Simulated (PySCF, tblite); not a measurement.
**C5H8BrF3O: geometry, infrared bands and NMR shifts**

Aim: predict the infrared bands and NMR shifts of C5H8BrF3O (`CCO[C@@H](CBr)C(F)(F)F`).

Computed with tblite 0.8.0 and PySCF 2.14.0, with density-fitted response routines of our own, on a single molecule in the gas phase. Atoms are numbered from 0 throughout.

### Step 1. The molecule as given

18 atoms, charge 0, multiplicity 1; geometry from: force field or distance geometry start.

Bonds of the start (Å): C0–C1 1.53, C1–O2 1.42, O2–C3 1.46, C3–C4 1.54, C4–Br5 1.96, C3–C6 1.53, C6–F7 1.35, C6–F8 1.35, C6–F9 1.36, C0–H10 1.08, C0–H11 1.10, C0–H12 1.11, C1–H13 1.09, C1–H14 1.10, C3–H15 1.08, C4–H16 1.09, C4–H17 1.09.

### Step 2. Geometry optimisation with GFN2-xTB

The job: settings as JSON, then the geometry in Å.

```
{"job": {"kind": "relax", "xc": "GFN2-xTB", "basis": "xTB"}, "charge": 0, "multiplicity": 1}
C      2.708100    -0.482900     0.221000
C      1.446000     0.082600    -0.443200
O      0.333500    -0.334600     0.341900
C     -0.948800    -0.074800    -0.309900
C     -2.015800    -0.801600     0.526900
Br    -1.900700    -2.736100     0.236800
C     -1.326600     1.404200    -0.379100
F     -2.554200     1.559400    -0.911400
F     -0.467700     2.096200    -1.155600
F     -1.349400     1.981300     0.847800
H      3.592300    -0.190600    -0.335400
H      2.649500    -1.576200     0.272200
H      2.784000    -0.117400     1.261900
H      1.372900    -0.303300    -1.459700
H      1.508600     1.178300    -0.451100
H     -0.920300    -0.491500    -1.306200
H     -1.886600    -0.645600     1.598600
H     -3.033500    -0.541200     0.219500
```

Started as:

```sh
> OMP_NUM_THREADS=1 python probes_run.py task.json out
```

This one command runs all jobs of the session in turn.

**Question.** This job is followed by: GFN2-xTB harmonic vibrations, gas phase; GIAO PBE0/pcSseg-1 NMR shielding, non-relativistic, gas phase. Predict these results of the whole session: strongest single infrared mode (GFN2-xTB); zero-point energy (GFN2-xTB); ¹³C shifts against TMS (PBE0/pcSseg-1); ¹H shifts against TMS (PBE0/pcSseg-1, means over atoms taken as alike); ¹⁷O shifts against H2O (PBE0/pcSseg-1); ⁷⁹Br shifts against HBr (PBE0/pcSseg-1); ¹⁹F shifts against CFCl3 (PBE0/pcSseg-1, means over atoms taken as alike).

**Answer**, as computed:

| quantity | value |
| --- | --- |
| strongest single infrared mode (GFN2-xTB) | 1070 cm⁻¹, 226 km/mol |
| zero-point energy (GFN2-xTB) | 79.9 kcal/mol |
| ¹³C shifts against TMS (PBE0/pcSseg-1) | 133.8, 85.4, 73.2, 42.7, 17.7 ppm |
| ¹H shifts against TMS (PBE0/pcSseg-1, means over atoms taken as alike) | 4.35, 3.67, 3.65, 3.63, 3.44, 1.40 ppm |
| ¹⁷O shifts against H2O (PBE0/pcSseg-1) | 61.5 ppm |
| ⁷⁹Br shifts against HBr (PBE0/pcSseg-1) | 271 ppm |
| ¹⁹F shifts against CFCl3 (PBE0/pcSseg-1, means over atoms taken as alike) | -90.5 ppm |

In words: Over 68 steps the energy fell by 0.177 eV; of the close pairs, O2–C3 changed most, 1.462 to 1.390 Å. All 48 modes are real, so the xTB geometry is a minimum. The strongest single mode, at 1070 cm⁻¹, moves mainly C6. Unscaled tight-binding wavenumbers are off by several per cent, some by more. Its intensities can rank the bands wrongly. C4 stands next to heavy halogen, whose spin-orbit shielding this run leaves out, so the computed shift lies too far downfield, most of all for carbon beside Br or I. At PBE0/pcSseg-1: Shielding is most anisotropic at Br5 (span 1146 ppm, paramagnetic term -771 ppm). Spin-orbit coupling is left out, which matters for shieldings and couplings at and beside the heavy atoms.

Wall time with 18 atoms in the input: PBE0/pcSseg-1 NMR shielding in PySCF, 1.7 min, on one thread of Arm Neoverse N1. The hosts were shared with other jobs, which can slow a run.
